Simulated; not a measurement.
**FH2NSn: molecular dynamics**

Aim: follow the molecule's vibrations and see whether its bonds hold. The start is relaxed first. Runs: 250 steps of 1 fs at constant energy, with velocities drawn for 200 K; 40 steps of 3 fs under a Nosé-Hoover thermostat at 500 K. SMILES of the start: [NH2][Sn][F].

Program: an electronic-structure code. Level of theory: RKS PBE-D4/def2-SVP. These are calculated values, not measurements.

1 further run of the same task is left out (it didn't finish).

### Step 1. The structure to begin with

Bond lengths: N1–Sn2 2.012 Å, Sn2–F3 1.921 Å, N1–H4 1.101 Å, N1–H5 1.049 Å. Angles: N1–Sn2–F3 107.6°, Sn2–N1–H4 108.1°, Sn2–N1–H5 110.7°, H4–N1–H5 107.6°.

Structure file:

```xyz
5

N    -0.6878    0.5717   -0.3355
Sn    0.0037   -0.3588    1.3093
F     1.5476   -1.3777    0.7930
H     0.1143    1.2162   -0.7265
H    -0.9279   -0.1250   -1.0818
```

### Step 2. Preparing the start

The input, input.yaml:

```yaml
crystal:
  periodic: [false, false, false]
  atoms:
    - { symbol: "N", position_ang: [-0.6878, 0.5717, -0.3355] }
    - { symbol: Sn, position_ang: [0.0037, -0.3588, 1.3093] }
    - { symbol: F, position_ang: [1.5476, -1.3777, 0.793] }
    - { symbol: H, position_ang: [0.1143, 1.2162, -0.7265] }
    - { symbol: H, position_ang: [-0.9279, -0.125, -1.0818] }
basis:
  gaussian: { orbitals: def2-SVP }
hamiltonian:
  xc: pbe
  dispersion: d4
relax:
  f_tol: 0.02
  max_steps: 40
scf:
  lower_state_search: "off"
output:
  orbitals: {}
```

On the command line:

```
dft run input.yaml --threads 1 --pin off --max-ram 2048MiB --backend cpu --events-out ev --progress --plain --runs-dir out
```

The program printed, cut to the lines that bear on the results:

```text
Warning: RAYON_NUM_THREADS=1 ignored (pool sized by the plan → 1); use --threads N
[...]
Functional definition: PBE
[...]
727 factors; their error is unknown
[...]
mean field -10063.73365176 eV, -369.8353902584 hartree, gradient 2.0e-6 eV, S^2 0.000000; 0 other end points of the search recorded, 0 dependent functions left out
[...]
reference -10063.73368321 eV, -369.8353914142 hartree; 20, 20 occupied and 44, 44 virtual orbitals, 727 factors
relax step   1: F+E_penalty+E_count = -10063.81450727 eV  Δ(F+E_penalty+E_count) = +0.000e0 eV  max|allowed force component| = 2.490e0 eV/Å  Δτ_max = 0.0000 Å  (17 SCF iters, accepted)
[...]
relax step   5: F+E_penalty+E_count = -10064.09343498 eV  Δ(F+E_penalty+E_count) = -2.607e-4 eV  max|allowed force component| = 1.536e-2 eV/Å  Δτ_max = 0.0095 Å  (21 SCF iters, accepted)
[...]
relax step   9: F+E_penalty+E_count = -10064.23360570 eV  Δ(F+E_penalty+E_count) = -8.685e-2 eV  max|allowed force component| = 1.451e0 eV/Å  Δτ_max = 0.1959 Å  (26 SCF iters, accepted)
[...]
relax step  13: F+E_penalty+E_count = -10064.57390239 eV  Δ(F+E_penalty+E_count) = -1.037e-1 eV  max|allowed force component| = 5.229e-1 eV/Å  Δτ_max = 0.1864 Å  (26 SCF iters, accepted)
[...]
relax step  15: F+E_penalty+E_count = -10064.57973331 eV  Δ(F+E_penalty+E_count) = -2.906e-3 eV  max|allowed force component| = 2.677e-2 eV/Å  Δτ_max = 0.0113 Å  (21 SCF iters, accepted)
[...]
relax step  16: F+E_penalty+E_count = -10064.58002110 eV  Δ(F+E_penalty+E_count) = -2.878e-4 eV  max|allowed force component| = 1.421e-2 eV/Å  Δτ_max = 0.0099 Å  (21 SCF iters, accepted)
Total energy: -10064.58005241 eV, -369.8664949086 hartree
Atom 0 at    -0.309755     0.511965    -0.395028 Å, force     0.002261    -0.014210    -0.009923 eV/Å
Atom 1 at     0.347935    -0.057397     1.459696 Å, force    -0.004672     0.010565    -0.004326 eV/Å
Atom 2 at     0.979202    -1.803462     0.752082 Å, force     0.005405    -0.011254     0.004369 eV/Å
Atom 3 at    -0.763166     1.391637    -0.658332 Å, force     0.001008     0.000836     0.005974 eV/Å
Atom 4 at    -0.204316    -0.116343    -1.199917 Å, force    -0.004002     0.014063     0.003906 eV/Å
Dipole moment:    -0.235455     0.518614    -0.006047 e Å
Checks for a lower state left out: stability, starts, cluster_reference, orbital_swaps, neighbouring_geometries, increment
```

Run time: 14 s. Hardware: 1 thread of Intel Xeon Platinum 8375C at 2.90GHz (Ice Lake), shared host; peak memory 0.13 GiB.

Step by step:

| step | energy from step 1 (eV) | largest force component (eV/Å) |
| --- | --- | --- |
| 1 | 0.0000 | 2.4899 |
| 2 | -0.2532 | 0.5789 |
| 3 | -0.2779 | 0.1284 |
| 4 | -0.2787 | 0.0459 |
| 5 | -0.2789 | 0.0154 |
| 6 | -0.2802 | 0.0794 |
| 7 | -0.2885 | 0.1909 |
| 8 | -0.3323 | 0.7461 |
| 9 | -0.4191 | 1.4513 |
| 10 | -0.5675 | 1.4426 |
| 11 | -0.6471 | 1.5555 |
| 12 | -0.6557 | 1.3189 |
| 13 | -0.7594 | 0.5229 |
| 14 | -0.7623 | 0.4487 |
| 15 | -0.7652 | 0.0268 |
| 16 | -0.7655 | 0.0142 |

Step 1 is the start.

After: Bond lengths: N1–Sn2 2.049 Å, Sn2–F3 1.987 Å, N1–H4 1.024 Å, N1–H5 1.027 Å. Angles: N1–Sn2–F3 91.4°, Sn2–N1–H4 127.9°, Sn2–N1–H5 120.5°, H4–N1–H5 111.7°.

### Step 3. Run 1

250 steps of 1 fs at constant energy, with velocities drawn for 200 K, from the relaxed start. H is given a mass of 2.014 u.

The input, input.yaml:

```yaml
crystal:
  periodic: [false, false, false]
  atoms:
    - { symbol: "N", position_ang: [-0.309755, 0.511965, -0.395028] }
    - { symbol: Sn, position_ang: [0.347935, -0.057397, 1.459696] }
    - { symbol: F, position_ang: [0.979202, -1.803462, 0.752082] }
    - { symbol: H, position_ang: [-0.763166, 1.391637, -0.658332] }
    - { symbol: H, position_ang: [-0.204316, -0.116343, -1.199917] }
basis:
  gaussian: { orbitals: def2-SVP }
hamiltonian:
  xc: pbe
  dispersion: d4
md:
  timestep: 1.0
  n_steps: 250
  ensemble: nve
  temperature: 200.0
  initial_velocities: maxwell_boltzmann
  seed: 945983
  masses: [{ species: H, mass: 2.014 }]
scf:
  lower_state_search: "off"
```

On the command line:

```
dft run input.yaml --threads 1 --pin off --max-ram 2048MiB --backend cpu --events-out ev --progress --plain --runs-dir out
```

The program printed, cut to the lines that bear on the results:

```text
Warning: RAYON_NUM_THREADS=1 ignored (pool sized by the plan → 1); use --threads N
[...]
[... 1 set-up line as earlier in the session ...]
[...]
727 factors; their error is unknown
[...]
mean field -10064.49842092 eV, -369.8634950066 hartree, gradient 3.0e-6 eV, S^2 0.000000; 0 other end points of the search recorded, 0 dependent functions left out
[...]
reference -10064.49845253 eV, -369.8634961682 hartree; 20, 20 occupied and 44, 44 virtual orbitals, 727 factors
md step     0: t =     0.00 fs  T =   200.0 K  F+E_penalty+E_count = -10064.58003950 eV  E_kin = 0.077556 eV  conserved = -10064.50248350 eV  (17 SCF iters)
[...]
md step    17: t =    17.00 fs  T =    78.0 K  F+E_penalty+E_count = -10064.53198453 eV  E_kin = 0.030254 eV  conserved = -10064.50173009 eV  (21 SCF iters)
[...]
md step    34: t =    34.00 fs  T =    57.4 K  F+E_penalty+E_count = -10064.52391466 eV  E_kin = 0.022253 eV  conserved = -10064.50166181 eV  (21 SCF iters, 3 dispersion substeps)
[...]
md step    51: t =    51.00 fs  T =   119.7 K  F+E_penalty+E_count = -10064.54848859 eV  E_kin = 0.046399 eV  conserved = -10064.50208924 eV  (21 SCF iters, 3 dispersion substeps)
[...]
md step    68: t =    68.00 fs  T =    66.6 K  F+E_penalty+E_count = -10064.52800009 eV  E_kin = 0.025815 eV  conserved = -10064.50218489 eV  (21 SCF iters)
md step    69: t =    69.00 fs  T =    63.1 K  F+E_penalty+E_count = -10064.52665842 eV  E_kin = 0.024469 eV  conserved = -10064.50218916 eV  (21 SCF iters)
md step    70: t =    70.00 fs  T =    50.6 K  F+E_penalty+E_count = -10064.52147273 eV  E_kin = 0.019612 eV  conserved = -10064.50186046 eV  (21 SCF iters)
```

### Step 4. The output, continued: dynamics from the start

Output, continued, cut to the lines that bear on the results:

```text
md step    71: t =    71.00 fs  T =    40.5 K  F+E_penalty+E_count = -10064.51726214 eV  E_kin = 0.015690 eV  conserved = -10064.50157189 eV  (21 SCF iters)
[...]
md step    95: t =    95.00 fs  T =   175.3 K  F+E_penalty+E_count = -10064.57001925 eV  E_kin = 0.067965 eV  conserved = -10064.50205378 eV  (21 SCF iters)
[...]
md step   119: t =   119.00 fs  T =   108.0 K  F+E_penalty+E_count = -10064.54431554 eV  E_kin = 0.041869 eV  conserved = -10064.50244633 eV  (21 SCF iters)
[...]
md step   143: t =   143.00 fs  T =    95.8 K  F+E_penalty+E_count = -10064.53912186 eV  E_kin = 0.037144 eV  conserved = -10064.50197743 eV  (21 SCF iters)
[...]
md step   167: t =   167.00 fs  T =    60.8 K  F+E_penalty+E_count = -10064.52537807 eV  E_kin = 0.023570 eV  conserved = -10064.50180811 eV  (21 SCF iters)
md step   168: t =   168.00 fs  T =    67.2 K  F+E_penalty+E_count = -10064.52807997 eV  E_kin = 0.026042 eV  conserved = -10064.50203754 eV  (21 SCF iters)
```

### Step 5. The output, continued: dynamics from the start

Output, continued, cut to the lines that bear on the results:

```text
md step   169: t =   169.00 fs  T =    68.9 K  F+E_penalty+E_count = -10064.52886747 eV  E_kin = 0.026734 eV  conserved = -10064.50213332 eV  (21 SCF iters)
[...]
md step   189: t =   189.00 fs  T =    85.0 K  F+E_penalty+E_count = -10064.53497014 eV  E_kin = 0.032954 eV  conserved = -10064.50201598 eV  (21 SCF iters)
[...]
md step   209: t =   209.00 fs  T =   148.4 K  F+E_penalty+E_count = -10064.55908072 eV  E_kin = 0.057538 eV  conserved = -10064.50154283 eV  (21 SCF iters)
[...]
md step   229: t =   229.00 fs  T =    64.6 K  F+E_penalty+E_count = -10064.52638087 eV  E_kin = 0.025056 eV  conserved = -10064.50132484 eV  (21 SCF iters)
[...]
md step   249: t =   249.00 fs  T =   110.6 K  F+E_penalty+E_count = -10064.54470862 eV  E_kin = 0.042876 eV  conserved = -10064.50183266 eV  (21 SCF iters)
[...]
md step   250: t =   250.00 fs  T =   130.8 K  F+E_penalty+E_count = -10064.55293453 eV  E_kin = 0.050703 eV  conserved = -10064.50223152 eV  (21 SCF iters)
Total energy: -10064.55296624 eV, -369.8654995102 hartree
Atom 0 at    -0.272157     0.462915    -0.404121 Å, force    -0.328625     0.391138    -0.358915 eV/Å
Atom 1 at     0.347078    -0.053957     1.472717 Å, force     0.011151     0.124718    -0.026874 eV/Å
Atom 2 at     0.952955    -1.765024     0.680893 Å, force     0.068092    -0.262953     0.072661 eV/Å
Atom 3 at    -0.705200     1.330370    -0.771437 Å, force     0.190153    -0.459190     0.217595 eV/Å
Atom 4 at    -0.225672    -0.279278    -1.119529 Å, force     0.059229     0.206287     0.095532 eV/Å
Dipole moment:    -0.247537     0.490483     0.031154 e Å
Checks for a lower state left out: stability, starts, cluster_reference, orbital_swaps, neighbouring_geometries, increment
```

Run time: 2.9 min. Hardware: 1 thread of Intel Xeon Platinum 8375C at 2.90GHz (Ice Lake), shared host; peak memory 0.23 GiB.

### Step 6. Frames and traces

The trajectory, every 18 steps (energies from step 0):

| time (fs) | T (K) | potential energy change (meV/atom) | total energy change (meV/atom) |
| --- | --- | --- | --- |
| 0.0 | 200 | 0.0 | 0.00 |
| 18.0 | 92 | 8.4 | 0.04 |
| 36.0 | 66 | 10.6 | 0.15 |
| 54.0 | 106 | 7.4 | 0.15 |
| 72.0 | 43 | 12.4 | 0.17 |
| 90.0 | 128 | 5.8 | 0.19 |
| 108.0 | 143 | 4.5 | 0.12 |
| 126.0 | 81 | 9.3 | 0.05 |
| 144.0 | 110 | 7.0 | 0.05 |
| 162.0 | 94 | 8.3 | 0.07 |
| 180.0 | 51 | 11.7 | 0.09 |
| 198.0 | 126 | 5.9 | 0.17 |
| 216.0 | 129 | 5.7 | 0.23 |
| 234.0 | 59 | 11.1 | 0.18 |
| 250.0 | 131 | 5.4 | 0.05 |

time (fs), T (K) and a bar:
```
      0.0        200 ##############################
     11.0        124 ###############
     22.0         43 
     33.0         68 #####
     43.0        108 ############
     54.0        106 ############
     65.0         57 ###
     76.0         61 ###
     87.0        148 ####################
     98.0        171 #########################
    109.0        120 ###############
    120.0         95 ##########
    130.0         61 ####
    141.0         71 #####
    152.0        107 ############
    163.0         95 ##########
    174.0         51 ##
    185.0         49 #
    196.0        114 ##############
    207.0        181 ##########################
    217.0        136 ##################
    228.0         73 ######
    239.0         91 #########
    250.0        131 #################
```

Maxima of the velocity power spectrum (cm⁻¹, relative height; resolution about 270 cm⁻¹): 300 (100), 2640 (40).

(Continued in part 2 of 2.)
